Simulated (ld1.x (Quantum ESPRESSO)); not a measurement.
**Potentials for Ac that differ in a few settings**

One potential is built and tested. Then a few of its settings are changed, to learn what that costs or gains.

Program: ld1.x (Quantum ESPRESSO) 7.5. Reference atom: PBE, scalar-relativistic, spherical and spin-unpolarised. All values are calculated.

2 further runs of the same task are left out: 1 that didn't finish, 1 set aside as unsound or not needed.

## 1. Starting point

Typed settings, in words:

```json
{
  "element": "actinium (Ac, Z = 89)",
  "type": "norm-conserving Troullier–Martins (Kleinman–Bylander form)",
  "frozen core": "[Rn]",
  "valence charge": "3",
  "reference configuration": "6d1 7s2 7p0",
  "partial waves": "7p (bound, empty): rc 4.05 bohr; 6d (bound): rc 3.05 bohr; 5f channel at 0.01 Ry: rc 3.40 bohr; 7s (bound): rc 3.85 bohr",
  "local potential": "the s channel",
  "core correction": "not asked for"
}
```

The nodes and maxima of the atom's own shells, from an earlier all-electron run, set the scale for the radii.

All-electron outer shells of the reference configuration (PBE, scalar-relativistic, ld1.x):

```
shell  level (eV)  outermost node (bohr)  outermost maximum (bohr)
   6s      -40.59                   0.84                      1.45
   6p      -20.12                   0.95                      1.75
   7s       -3.94                   1.90                      3.76
   6d       -2.25                   1.17                      2.65
   7p       -1.18                   2.40                      5.20
```

## 2. Generation of the first potential

Ac.in

```
 &input
   title='Ac', zed=89., rel=1, dft='PBE', iswitch=3,
   config='[Rn] 5f-2 6d1 7s2 7p0',
   nld=4, rlderiv=4.40, eminld=-2.0, emaxld=5.0, deld=0.02
 /
 &inputp
   pseudotype=2, tm=.true., lloc=0,
   nlcc=.false.,
   file_pseudopw='Ac.UPF', file_wfcaegen='ae.wfc', file_wfcncgen='nc.wfc', file_beta='beta', file_chi='chi'
 /
4
7P  2  1   0.00   0.00  4.05  4.05  0.0
6D  3  2   1.00   0.00  3.05  3.05  0.0
5F  4  3  -2.00   0.01  3.40  3.40  0.0
7S  1  0   2.00   0.00  3.85  3.85  0.0
 &test
   configts(1)='6d1 7s2 7p0'
 /
```

The run is started by

```console
$ ld1.x < Ac.in > Ac.out
```

The output, Ac.out (without the banner and most projector matrices):

```text
     Program LD1 v.7.5
     --------------------------- All-electron run ----------------------------

     Ac
     scalar relativistic calculation

     atomic number is 89.00
     dft =PBE   lsd =0 sic =0 latt =0  beta=0.20 tr2=1.0E-14
     Exchange-correlation= PBE
                           (   1   4   3   4   0   0   0)
     mesh =1289 r(mesh) = 100.62127 a.u. xmin = -7.00 dx = 0.01250
     1 Ry =  13.60569312 eV, c = 137.03599908

     n l     nl                  e(Ry)          e(Ha)          e(eV)
     1 0     1S 1( 2.00)     -7873.5173     -3936.7586   -107124.6601
     2 0     2S 1( 2.00)     -1453.4931      -726.7466    -19775.7817
     2 1     2P 1( 6.00)     -1219.9261      -609.9631    -16597.9405
     3 0     3S 1( 2.00)      -362.4540      -181.2270     -4931.4373
     3 1     3P 1( 6.00)      -297.0770      -148.5385     -4041.9378
     4 0     4S 1( 2.00)       -90.0625       -45.0313     -1225.3629
     4 1     4P 1( 6.00)       -68.6904       -34.3452      -934.5801
     3 2     3D 1(10.00)      -237.6221      -118.8111     -3233.0140
     5 0     5S 1( 2.00)       -19.3143        -9.6571      -262.7838
     5 1     5P 1( 6.00)       -12.8720        -6.4360      -175.1327
     4 2     4D 1(10.00)       -46.2487       -23.1244      -629.2460
     6 0     6S 1( 2.00)        -2.9832        -1.4916       -40.5879
     5 2     5D 1(10.00)        -5.8894        -2.9447       -80.1288
     4 3     4F 1(14.00)       -22.1056       -11.0528      -300.7615
     6 1     6P 1( 6.00)        -1.4789        -0.7394       -20.1211
     6 2     6D 1( 1.00)        -0.1655        -0.0828        -2.2521
     7 0     7S 1( 2.00)        -0.2899        -0.1450        -3.9448
     7 1     7P 1( 0.00)        -0.0870        -0.0435        -1.1843

     final scf error:  8.0E-15 reached in  30 iterations

     Etot =  -51407.762214 Ry,  -25703.881107 Ha, -699438.236826 eV

     Ekin =   59735.427838 Ry,   29867.713919 Ha,  812741.899737 eV
     Encl = -129524.662602 Ry,  -64762.331301 Ha,-1762272.811219 eV
     Eh   =   19271.067127 Ry,    9635.533563 Ha,  262196.225477 eV
     Exc  =    -889.594577 Ry,    -444.797289 Ha,  -12103.550820 eV

     normalization and overlap integrals

     s(1S/1S) =  1.000000  <r> =   0.0143  <r2> =    0.0003  r(max) =   0.0086
     s(2S/2S) =  1.000000  <r> =   0.0602  <r2> =    0.0043  r(max) =   0.0510
     s(2P/2P) =  1.000000  <r> =   0.0556  <r2> =    0.0038  r(max) =   0.0428
     s(3S/3S) =  1.000000  <r> =   0.1552  <r2> =    0.0276  r(max) =   0.1439
     s(3P/3P) =  1.000000  <r> =   0.1588  <r2> =    0.0293  r(max) =   0.1457
     s(4S/4S) =  1.000000  <r> =   0.3376  <r2> =    0.1286  r(max) =   0.3203
     s(4P/4P) =  1.000000  <r> =   0.3625  <r2> =    0.1492  r(max) =   0.3409
     s(3D/3D) =  1.000000  <r> =   0.1442  <r2> =    0.0243  r(max) =   0.1193
     s(5S/5S) =  1.000000  <r> =   0.7140  <r2> =    0.5696  r(max) =   0.6780
     s(5P/5P) =  1.000000  <r> =   0.8047  <r2> =    0.7266  r(max) =   0.7493
     s(4D/4D) =  1.000000  <r> =   0.3773  <r2> =    0.1639  r(max) =   0.3452
     s(6S/6S) =  1.000000  <r> =   1.5994  <r2> =    2.8576  r(max) =   1.4533
     s(5D/5D) =  1.000000  <r> =   0.9607  <r2> =    1.0495  r(max) =   0.8597
     s(4F/4F) =  1.000000  <r> =   0.3787  <r2> =    0.1688  r(max) =   0.3009
     s(6P/6P) =  1.000000  <r> =   1.9756  <r2> =    4.3956  r(max) =   1.7531
     s(6D/6D) =  1.000000  <r> =   3.5567  <r2> =   15.1206  r(max) =   2.6482
     s(7S/7S) =  1.000000  <r> =   4.3386  <r2> =   21.2421  r(max) =   3.7579
     s(7P/7P) =  1.000000  <r> =   6.3304  <r2> =   45.8454  r(max) =   5.2011

     ------------------------ End of All-electron run ------------------------

     --------------------- Generating NC pseudopotential ---------------------

      Generating local pot.: lloc=0, matching radius rcloc =   3.8500

      Wfc   7P  rcut= 4.000  Using Troullier-Martins method

      Wfc   6D  rcut= 3.038  Using Troullier-Martins method

      Wfc   5F  rcut= 3.358  Using Troullier-Martins method

     ------------------- End of pseudopotential generation -------------------

     [... the all-electron block is printed once more ...]


     Computing logarithmic derivative in   4.39353
     Computing logarithmic derivative in   4.39353
     Computing the partial wave expansion
       no projector for channel:   0
     R is outside the sphere for l=    1 j= 0.00
     R is outside the sphere for l=    2 j= 0.00
     R is outside the sphere for l=    3 j= 0.00

     ---------------------- Testing the pseudopotential ----------------------

     Ac
     scalar relativistic calculation

     atomic number is 89.00   valence charge is  3.00
     dft =PBE   lsd =0 sic =0 latt =0  beta=0.20 tr2=1.0E-14
     mesh =1289 r(mesh) = 100.62127 xmin = -7.00 dx = 0.01250

     n l     nl             e AE (Ry)        e PS (Ry)    De AE-PS (Ry)
     3 2     6D   1( 1.00)       -0.16552       -0.16552       -0.00000
     1 0     7S   1( 2.00)       -0.28994       -0.28994        0.00000
     2 1     7P   1( 0.00)       -0.08705       -0.08705       -0.00000

     eps = 7.6E-15  iter = 25

     Etot =  -51407.762214 Ry,  -25703.881107 Ha, -699438.236826 eV
     Etotps =    -2.476794 Ry,      -1.238397 Ha,     -33.698493 eV

     Ekin =       1.327322 Ry,       0.663661 Ha,      18.059129 eV
     Encl =      -4.081640 Ry,      -2.040820 Ha,     -55.533540 eV
     Ehrt =       1.981536 Ry,       0.990768 Ha,      26.960165 eV
     Ecxc =      -0.857727 Ry,      -0.428863 Ha,     -11.669967 eV
     Epseu=      -0.846284 Ry,      -0.423142 Ha,     -11.514280 eV

     ---------------------- End of pseudopotential test ----------------------
```

Run time: 1.8 s. Hardware: 1 thread of Neoverse-V2, shared host. This counts the later configuration tests of the new file too.

All-electron and pseudo partial waves u(r) = r·R(r), from the program's wave files:

```
r (bohr)    7s AE   7s PS    6d AE   6d PS
   0.202  -0.0639  0.0094   0.0826  0.0013
   0.405   0.0432  0.0196   0.0500  0.0103
   0.607   0.1670  0.0312  -0.2014  0.0331
   0.810   0.0024  0.0453  -0.2441  0.0737
   1.012  -0.1827  0.0626  -0.1301  0.1319
   1.215  -0.2675  0.0846   0.0373  0.2050
   1.418  -0.2500  0.1121   0.1992  0.2864
   1.620  -0.1657  0.1462   0.3318  0.3674
   1.822  -0.0489  0.1873   0.4309  0.4403
   2.025   0.0763  0.2356   0.4991  0.4989
   2.228   0.1939  0.2895   0.5412  0.5395
   2.430   0.2955  0.3459   0.5630  0.5621
   2.632   0.3788  0.4015   0.5699  0.5697
   2.835   0.4441  0.4522   0.5661  0.5661
   3.037   0.4921  0.4942   0.5550  0.5550
   3.240   0.5252  0.5255   0.5387  0.5387
   3.442   0.5454  0.5454   0.5193  0.5193
   3.645   0.5549  0.5549   0.4976  0.4976
   3.847   0.5554  0.5554   0.4746  0.4746
   4.050   0.5487  0.5487   0.4508  0.4508
   4.252   0.5361  0.5361   0.4268  0.4268
   4.455   0.5188  0.5188   0.4027  0.4027
   4.658   0.4981  0.4981   0.3788  0.3788
   4.860   0.4750  0.4750   0.3555  0.3555
   5.062   0.4502  0.4502   0.3328  0.3328
   5.265   0.4244  0.4244   0.3108  0.3108
```

## 3. Configuration tests

Ac.test.in

```
 &input
   title='Ac', zed=89., rel=1, dft='PBE', iswitch=2,
   config='[Rn] 5f-2 6d1 7s2 7p0'
 /
 &test
   file_pseudo='Ac.UPF', nconf=8,
   configts(1)='6d1 7s2 7p0',
   configts(2)='6d1 7s1 7p0',
   configts(3)='6d1 7s0 7p0',
   configts(4)='6d1 7s1.5 7p0',
   configts(5)='6d1 7s0 7p1',
   configts(6)='6d0 7s2 7p0',
   configts(7)='6d1 7s0 7p2',
   configts(8)='6d1 7s1 7p1'
 /
```

The run is started by

```console
$ ld1.x < Ac.test.in > Ac.test.out
```

Ac.test.out, the pseudopotential blocks:

```text
     ---------------------- Testing the pseudopotential ----------------------

     Ac
     scalar relativistic calculation

     atomic number is 89.00   valence charge is  3.00
     dft =PBE   lsd =0 sic =0 latt =0  beta=0.20 tr2=1.0E-14
     mesh =1289 r(mesh) = 100.62127 xmin = -7.00 dx = 0.01250

     n l     nl             e AE (Ry)        e PS (Ry)    De AE-PS (Ry)
     3 2     6D   1( 1.00)       -0.16552       -0.16552       -0.00000
     1 0     7S   1( 2.00)       -0.28994       -0.28994        0.00000
     2 1     7P   1( 0.00)       -0.08705       -0.08705       -0.00000

     eps = 7.2E-15  iter = 25

     Etot =  -51407.762214 Ry,  -25703.881107 Ha, -699438.236826 eV
     Etotps =    -2.476794 Ry,      -1.238397 Ha,     -33.698493 eV

     Ekin =       1.327322 Ry,       0.663661 Ha,      18.059129 eV
     Encl =      -4.081640 Ry,      -2.040820 Ha,     -55.533540 eV
     Ehrt =       1.981536 Ry,       0.990768 Ha,      26.960165 eV
     Ecxc =      -0.857727 Ry,      -0.428863 Ha,     -11.669967 eV
     Epseu=      -0.846284 Ry,      -0.423142 Ha,     -11.514280 eV

     ---------------------- End of pseudopotential test ----------------------

     ---------------------- Testing the pseudopotential ----------------------

     Ac
     [...]
     n l     nl             e AE (Ry)        e PS (Ry)    De AE-PS (Ry)
     3 2     6D   1( 1.00)       -0.54736       -0.54784        0.00049
     1 0     7S   1( 1.00)       -0.63738       -0.63747        0.00009
     2 1     7P   1( 0.00)       -0.37786       -0.37784       -0.00002

     eps = 2.5E-15  iter = 20

     Etot =  -51407.302175 Ry,  -25703.651087 Ha, -699431.977668 eV
     Etotps =    -2.016260 Ry,      -1.008130 Ha,     -27.432618 eV
     dEtot_ae =       0.460040 Ry
     dEtot_ps =       0.460533 Ry,   Delta E=      -0.000494 Ry

     [...]
     ---------------------- End of pseudopotential test ----------------------

     ---------------------- Testing the pseudopotential ----------------------

     Ac
     [...]
     n l     nl             e AE (Ry)        e PS (Ry)    De AE-PS (Ry)
     3 2     6D   1( 1.00)       -0.98186       -0.97114       -0.01071  !
     1 0     7S   1( 0.00)       -1.02311       -0.99923       -0.02388  !
     2 1     7P   1( 0.00)       -0.70823       -0.69202       -0.01621  !

     eps = 3.5E-15  iter =  8

     Etot =  -51406.475331 Ry,  -25703.237666 Ha, -699420.727891 eV
     Etotps =    -1.196600 Ry,      -0.598300 Ha,     -16.280572 eV
     dEtot_ae =       1.286883 Ry
     dEtot_ps =       1.280194 Ry,   Delta E=       0.006689 Ry

     [...]
     ---------------------- End of pseudopotential test ----------------------

     ---------------------- Testing the pseudopotential ----------------------

     Ac
     [...]
     n l     nl             e AE (Ry)        e PS (Ry)    De AE-PS (Ry)
     3 2     6D   1( 1.00)       -0.34897       -0.34942        0.00045
     1 0     7S   1( 1.50)       -0.45845       -0.45894        0.00049
     2 1     7P   1( 0.00)       -0.22664       -0.22684        0.00020

     eps = 6.7E-15  iter = 26

     Etot =  -51407.575664 Ry,  -25703.787832 Ha, -699435.698682 eV
     Etotps =    -2.290059 Ry,      -1.145029 Ha,     -31.157836 eV
     dEtot_ae =       0.186550 Ry
     dEtot_ps =       0.186735 Ry,   Delta E=      -0.000185 Ry

     [...]
     ---------------------- End of pseudopotential test ----------------------

     ---------------------- Testing the pseudopotential ----------------------

     Ac
     [...]
     n l     nl             e AE (Ry)        e PS (Ry)    De AE-PS (Ry)
     3 2     6D   1( 1.00)       -0.61364       -0.60861       -0.00502  !
     1 0     7S   1( 0.00)       -0.68941       -0.68388       -0.00554  !
     2 1     7P   1( 1.00)       -0.42600       -0.42601        0.00001

     eps = 7.6E-16  iter = 11

     Etot =  -51407.040506 Ry,  -25703.520253 Ha, -699428.417490 eV
     Etotps =    -1.756856 Ry,      -0.878428 Ha,     -23.903247 eV
     dEtot_ae =       0.721708 Ry
     dEtot_ps =       0.719937 Ry,   Delta E=       0.001771 Ry

     [...]
     ---------------------- End of pseudopotential test ----------------------

     ---------------------- Testing the pseudopotential ----------------------

     Ac
     [...]
     n l     nl             e AE (Ry)        e PS (Ry)    De AE-PS (Ry)
     3 2     6D   1( 0.00)       -0.60395       -0.58014       -0.02381  !
     1 0     7S   1( 2.00)       -0.68132       -0.67821       -0.00310
     2 1     7P   1( 0.00)       -0.40755       -0.40666       -0.00089

     eps = 2.8E-15  iter = 16

     Etot =  -51407.385672 Ry,  -25703.692836 Ha, -699433.113714 eV
     Etotps =    -2.107009 Ry,      -1.053505 Ha,     -28.667323 eV
     dEtot_ae =       0.376542 Ry
     dEtot_ps =       0.369784 Ry,   Delta E=       0.006758 Ry

     [...]
     ---------------------- End of pseudopotential test ----------------------

     ---------------------- Testing the pseudopotential ----------------------

     Ac
     [...]
     n l     nl             e AE (Ry)        e PS (Ry)    De AE-PS (Ry)
     3 2     6D   1( 1.00)       -0.29579       -0.29232       -0.00347
     1 0     7S   1( 0.00)       -0.39042       -0.38709       -0.00334
     2 1     7P   1( 2.00)       -0.16637       -0.16576       -0.00062

     eps = 6.9E-15  iter = 10

     Etot =  -51407.334222 Ry,  -25703.667111 Ha, -699432.413693 eV
     Etotps =    -2.050273 Ry,      -1.025137 Ha,     -27.895386 eV
     dEtot_ae =       0.427992 Ry
     dEtot_ps =       0.426521 Ry,   Delta E=       0.001472 Ry

     [...]
     ---------------------- End of pseudopotential test ----------------------

     ---------------------- Testing the pseudopotential ----------------------

     Ac
     [...]
     n l     nl             e AE (Ry)        e PS (Ry)    De AE-PS (Ry)
     3 2     6D   1( 1.00)       -0.23470       -0.23409       -0.00061
     1 0     7S   1( 1.00)       -0.34470       -0.34450       -0.00021
     2 1     7P   1( 1.00)       -0.13029       -0.13056        0.00027

     eps = 5.9E-16  iter = 17

     Etot =  -51407.553484 Ry,  -25703.776742 Ha, -699435.396902 eV
     Etotps =    -2.268159 Ry,      -1.134080 Ha,     -30.859880 eV
     dEtot_ae =       0.208731 Ry
     dEtot_ps =       0.208634 Ry,   Delta E=       0.000096 Ry

     [...]
     ---------------------- End of pseudopotential test ----------------------
```

The tests as a table, with energies relative to 6d1 7s2 7p0.

```csv
valence configuration,charge,ΔE all-electron (eV),error AE − PS (meV)
6d1 7s1 7p0,+1,6.259,-6.7
6d1 7s0 7p0,+2,17.509,+91
6d1 7s1.5 7p0,+0.5,2.538,-2.5
6d1 7s0 7p1,+1,9.819,+24
6d0 7s2 7p0,+1,5.123,+92
6d1 7s0 7p2,0,5.823,+20
6d1 7s1 7p1,0,2.840,+1.3
```

(Part 1 of 2 ends here.)
